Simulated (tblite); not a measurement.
# GFN2-xTB run of C3H7AlF− (SMILES [F][AlH2-][CH]1CC1)

What is the vertical ionisation energy of C3H7AlF− at GFN2-xTB? Input form: a Python script.

Program for the calculation: tblite 0.8.0.

7 further runs of the same task are left out: 7 set aside as unsound or not needed.

## Step 1: Starting point

C3H7AlF−: 12 atoms, total charge -1, spin state singlet. SMILES: `[F][AlH2-][CH]1CC1`. Geometry: a GFN2-xTB relaxation, a rough one for these elements and not checked as a minimum. This is one conformer, not always the lowest.

Bond lengths: F1–Al2 1.692 Å, Al2–C3 2.039 Å, C3–C4 1.510 Å, C3–C5 1.509 Å, C4–C5 1.489 Å, Al2–H6 1.606 Å, Al2–H7 1.605 Å, C3–H8 1.097 Å, C4–H9 1.085 Å, C4–H10 1.087 Å, C5–H11 1.088 Å, C5–H12 1.084 Å. Some angles: F1–Al2–C3 113.9°, Al2–C3–C4 106.6°, Al2–C3–C5 114.1°, C4–C3–C5 59.1°, C3–C4–C5 60.4°, C3–C5–C4 60.5°, F1–Al2–H6 109.2°, F1–Al2–H7 109.3°, C3–Al2–H6 107.7°, C3–Al2–H7 106.3°.

## Step 2: Energy and gradient at GFN2-xTB

calc.py reads:

```python
"""GFN2-xTB energy and gradient"""
import json
import numpy as np
from tblite.interface import Calculator

symbols = ["F", "Al", "C", "C", "C", "H", "H", "H", "H", "H", "H", "H"]
numbers = np.array([9, 13, 6, 6, 6, 1, 1, 1, 1, 1, 1, 1])
positions = np.array([  # bohr
    [-4.844332, 3.017212, -1.386624],
    [-1.769955, 2.623677, -0.599459],
    [-0.930785, -0.905217, 0.698688],
    [1.846829, -0.893047, 1.352571],
    [0.957316, -2.317636, -0.904310],
    [-1.037875, 4.604129, 1.580151],
    [-0.041139, 3.063870, -3.052985],
    [-2.014599, -2.181953, 1.922040],
    [2.864693, 0.854591, 1.017429],
    [2.548825, -1.948062, 2.968363],
    [1.015596, -4.371258, -0.847769],
    [1.405408, -1.546325, -2.748078],
])

tb = Calculator("GFN2-xTB", numbers, positions, charge=-1, uhf=0)
tb.set("accuracy", 0.1)
tb.add("spin-polarization", 1.0)
res = tb.singlepoint()

print(f"Energy: {res.get('energy'):.8f} Eh")
eps = np.atleast_2d(res.get("orbital-energies")) * 27.211386
occ = np.atleast_2d(res.get("orbital-occupations"))
filled = occ.sum(axis=0) if eps.shape[0] == 1 else occ[0]
homo = np.nonzero(filled > 0.5)[0].max()
print(f"HOMO {eps[0, homo]:.4f} eV")
if homo + 1 < eps.shape[1]:
    print(f"LUMO {eps[0, homo + 1]:.4f} eV, gap {eps[0, homo + 1] - eps[0, homo]:.4f} eV")
mu = res.get("dipole") * 2.541746
print(f"|mu|: {np.linalg.norm(mu):.4f} D, components " + " ".join(f"{c:.4f}" for c in mu))
q = res.get("charges")
g = res.get("gradient")
print("atom     charge      dE/dx        dE/dy        dE/dz   (Eh/bohr)")
for i, s in enumerate(symbols):
    print(f"{s:<2}{i + 1:<3} {q[i]:9.4f} {g[i, 0]:12.7f} {g[i, 1]:12.7f} {g[i, 2]:12.7f}")
print(f"gradient norm {np.linalg.norm(g):.6f} Eh/bohr")
out = {k: np.asarray(res.get(k)).tolist() for k in ("energy", "gradient", "charges", "dipole", "orbital-energies", "orbital-occupations")}
out.update(symbols=symbols, positions=(positions * 0.529177210903).tolist())
json.dump(out, open("results.json", "w"))
```

The run is started by

```console
$ python calc.py
```

Log:

```text
------------------------------------------------------------
  cycle        total energy    energy error   density error
------------------------------------------------------------
      1     -15.98462316688  -1.6143203E+01   1.9658089E-01
      2     -16.06812263926  -8.3499472E-02   1.1250585E-01
      3     -16.08659109903  -1.8468460E-02   5.2944888E-02
      4     -16.08843639710  -1.8452981E-03   3.0781218E-02
      5     -16.08875663495  -3.2023786E-04   1.4168427E-02
      6     -16.08921816299  -4.6152804E-04   7.0134297E-03
      7     -16.08931381227  -9.5649283E-05   4.6254658E-03
      8     -16.08932882077  -1.5008498E-05   5.8753038E-04
      9     -16.08933056126  -1.7404891E-06   2.3815686E-04
     10     -16.08933068822  -1.2695561E-07   1.0997330E-04
     11     -16.08933075003  -6.1809516E-08   1.5554024E-05
     12     -16.08933074995   7.4486195E-11   8.6029897E-06
     13     -16.08933075006  -1.0809487E-10   5.8825167E-06
     14     -16.08933075054  -4.8519411E-10   1.5078250E-06
------------------------------------------------------------

 total:                                   0.007 sec
Energy: -16.08933075 Eh
HOMO -5.0172 eV
LUMO 1.7374 eV, gap 6.7546 eV
|mu|: 7.7478 D, components 4.6166 -6.0220 1.5655
atom     charge      dE/dx        dE/dy        dE/dz   (Eh/bohr)
F 1     -0.3734    0.0001288   -0.0000159    0.0000306
Al2      0.3038   -0.0002629   -0.0001365   -0.0000775
C 3     -0.1422   -0.0002714    0.0002666   -0.0000821
C 4     -0.0525    0.0002424    0.0000513    0.0003697
C 5     -0.0534    0.0002205   -0.0002210   -0.0003978
H 6     -0.2931    0.0000734    0.0001655    0.0001603
H 7     -0.2876    0.0000306   -0.0000125    0.0000200
H 8     -0.0408   -0.0002164   -0.0001380    0.0000899
H 9     -0.0044    0.0001401    0.0001612   -0.0000553
H 10    -0.0283   -0.0000039    0.0000889   -0.0000082
H 11    -0.0280   -0.0000532   -0.0001783   -0.0000197
H 12     0.0001   -0.0000281   -0.0000313   -0.0000297
gradient norm 0.000972 Eh/bohr
```

Wall time 0.16 s (1 thread of Arm Neoverse V1, shared host).

## Step 3: Doublet neutral C3H7AlF

start.xyz reads:

```xyz
12
start geometry
F     -2.563510     1.596640    -0.733770
Al    -0.936620     1.388390    -0.317220
C     -0.492550    -0.479020     0.369730
C      0.977300    -0.472580     0.715750
C      0.506590    -1.226440    -0.478540
H     -0.549220     2.436400     0.836180
H     -0.021770     1.621330    -1.615570
H     -1.066080    -1.154640     1.017100
H      1.515930     0.452230     0.538400
H      1.348780    -1.030870     1.570790
H      0.537430    -2.313170    -0.448620
H      0.743710    -0.818280    -1.454220
```

calc.py reads:

```python
# GFN2-xTB energy and gradient
import json
import numpy as np
from tblite.interface import Calculator
from tblite.interface import symbols_to_numbers

symbols = list(map(str, np.loadtxt("start.xyz", skiprows=2, usecols=0, dtype=str, ndmin=1)))
numbers = np.array(symbols_to_numbers(symbols))
positions = np.loadtxt("start.xyz", skiprows=2, usecols=(1, 2, 3), ndmin=2) / 0.52917721

tb = Calculator("GFN2-xTB", numbers, positions, charge=0, uhf=1)
tb.set("accuracy", 0.1)
tb.add("spin-polarization", 1.0)
res = tb.singlepoint()

print(f"total energy: {res.get('energy') * 27.211386:.8f} eV")
eps = np.atleast_2d(res.get("orbital-energies")) * 27.211386
occ = np.atleast_2d(res.get("orbital-occupations"))
filled = occ.sum(axis=0) if eps.shape[0] == 1 else occ[0]
homo = np.nonzero(filled > 0.5)[0].max()
print("  MO   occupation   energy/eV")
for i in range(max(0, homo - 4), min(eps.shape[1], homo + 5)):
    print(f"{i + 1:4d} {filled[i]:10.4f} {eps[0, i]:12.4f}")
mu = res.get("dipole") * 2.541746
print(f"dipole: {np.linalg.norm(mu):.4f} D, components " + " ".join(f"{c:.4f}" for c in mu))
q = res.get("charges")
g = res.get("gradient")
print("atom     charge      dE/dx        dE/dy        dE/dz   (Eh/bohr)")
for i, s in enumerate(symbols):
    print(f"{s:<2}{i + 1:<3} {q[i]:9.4f} {g[i, 0]:12.7f} {g[i, 1]:12.7f} {g[i, 2]:12.7f}")
print(f"gradient norm {np.linalg.norm(g):.6f} Eh/bohr")
out = {k: np.asarray(res.get(k)).tolist() for k in ("energy", "gradient", "charges", "dipole", "orbital-energies", "orbital-occupations")}
out.update(symbols=symbols, positions=(positions * 0.529177210903).tolist())
json.dump(out, open("results.json", "w"))
```

The run is started by

```console
$ python calc.py
```

Log:

```text
------------------------------------------------------------
  cycle        total energy    energy error   density error
------------------------------------------------------------
      1     -15.68346614006  -1.5842046E+01   2.2880723E-01
      2     -15.72366503468  -4.0198895E-02   1.4403928E-01
      3     -15.74841030830  -2.4745274E-02   1.0322805E-01
      4     -15.77079291387  -2.2382606E-02   8.1511968E-02
      5     -15.78296521389  -1.2172300E-02   8.0411410E-02
      6     -15.78720174437  -4.2365305E-03   6.4067279E-02
      7     -15.75241041757   3.4791327E-02   1.1243407E-01
      8     -15.78530041016  -3.2889993E-02   5.8025574E-02
      9     -15.79481512770  -9.5147175E-03   2.7079767E-02
     10     -15.79668776540  -1.8726377E-03   1.5022672E-02
     11     -15.79662975516   5.8010243E-05   1.3463192E-02
     12     -15.79713284486  -5.0308970E-04   5.2135581E-03
     13     -15.79720140556  -6.8560692E-05   1.9235146E-03
     14     -15.79721169814  -1.0292584E-05   3.3498425E-04
     15     -15.79721184071  -1.4256704E-07   2.5554012E-04
     16     -15.79721191825  -7.7547350E-08   5.1242364E-05
     17     -15.79721189261   2.5645653E-08   9.7345342E-05
     18     -15.79721190705  -1.4441099E-08   7.4916621E-05
     19     -15.79721192150  -1.4451578E-08   3.2699605E-05
     20     -15.79721192486  -3.3614356E-09   9.5197574E-07
------------------------------------------------------------

 total:                                   0.010 sec
total energy: -429.86403141 eV
  MO   occupation   energy/eV
  11     1.0000     -12.4952
  12     1.0000     -12.3815
  13     1.0000     -12.2599
  14     1.0000     -11.4486
  15     1.0000     -11.2064
  16     0.0000      -4.2992
  17     0.0000      -3.8456
  18     0.0000      -3.4092
  19     0.0000      -1.9844
dipole: 4.3388 D, components 3.2163 -2.5198 1.4598
atom     charge      dE/dx        dE/dy        dE/dz   (Eh/bohr)
F 1     -0.3063   -0.0167492    0.0026064   -0.0052390
Al2      0.3599    0.0189100   -0.0085404    0.0092213
C 3     -0.0666   -0.0133030    0.0261924   -0.0124433
C 4     -0.0602   -0.0019095   -0.0051652   -0.0003564
C 5     -0.0563    0.0012354   -0.0033458    0.0050269
H 6     -0.0603    0.0000453    0.0038878    0.0017549
H 7     -0.0991    0.0008270    0.0013556   -0.0046053
H 8      0.0658    0.0059438   -0.0110105    0.0049658
H 9      0.0585   -0.0018695    0.0009278    0.0008555
H 10     0.0501    0.0039475   -0.0033890    0.0008574
H 11     0.0520    0.0041539   -0.0042613    0.0005055
H 12     0.0626   -0.0012316    0.0007422   -0.0005433
gradient norm 0.047018 Eh/bohr
```

Wall time 0.18 s (1 thread of Arm Neoverse V1, shared host).

## Step 4: What came out

At GFN2-xTB:

| quantity | value |
| --- | --- |
| singlet C3H7AlF−: total energy | -16.08933 Eh |
| singlet C3H7AlF−: HOMO energy | -5.02 eV |
| singlet C3H7AlF−: LUMO energy | 1.74 eV |
| singlet C3H7AlF−: HOMO–LUMO gap | 6.75 eV |
| singlet C3H7AlF−: largest force on an atom | 0.026 eV/Å |
| doublet neutral C3H7AlF: total energy | -15.79721 Eh |
| doublet neutral C3H7AlF: dipole moment | 4.34 D |
| doublet neutral C3H7AlF: HOMO energy (as the program lists it) | -11.21 eV |
| doublet neutral C3H7AlF: LUMO energy (as the program lists it) | -4.30 eV |
| doublet neutral C3H7AlF: largest force on an atom | 1.641 eV/Å |
| vertical detachment energy (to the doublet neutral) | 7.949 eV |

**Reading.** The vertical ionisation energy comes to 7.95 eV (183 kcal/mol). xTB total energies overstate such differences by several eV unless an empirical shift is taken off; none is applied here. Mulliken charges (singlet C3H7AlF−) run from -0.37 on F1 to +0.30 on Al2. Mulliken charges (doublet neutral C3H7AlF) run from -0.31 on F1 to +0.36 on Al2.
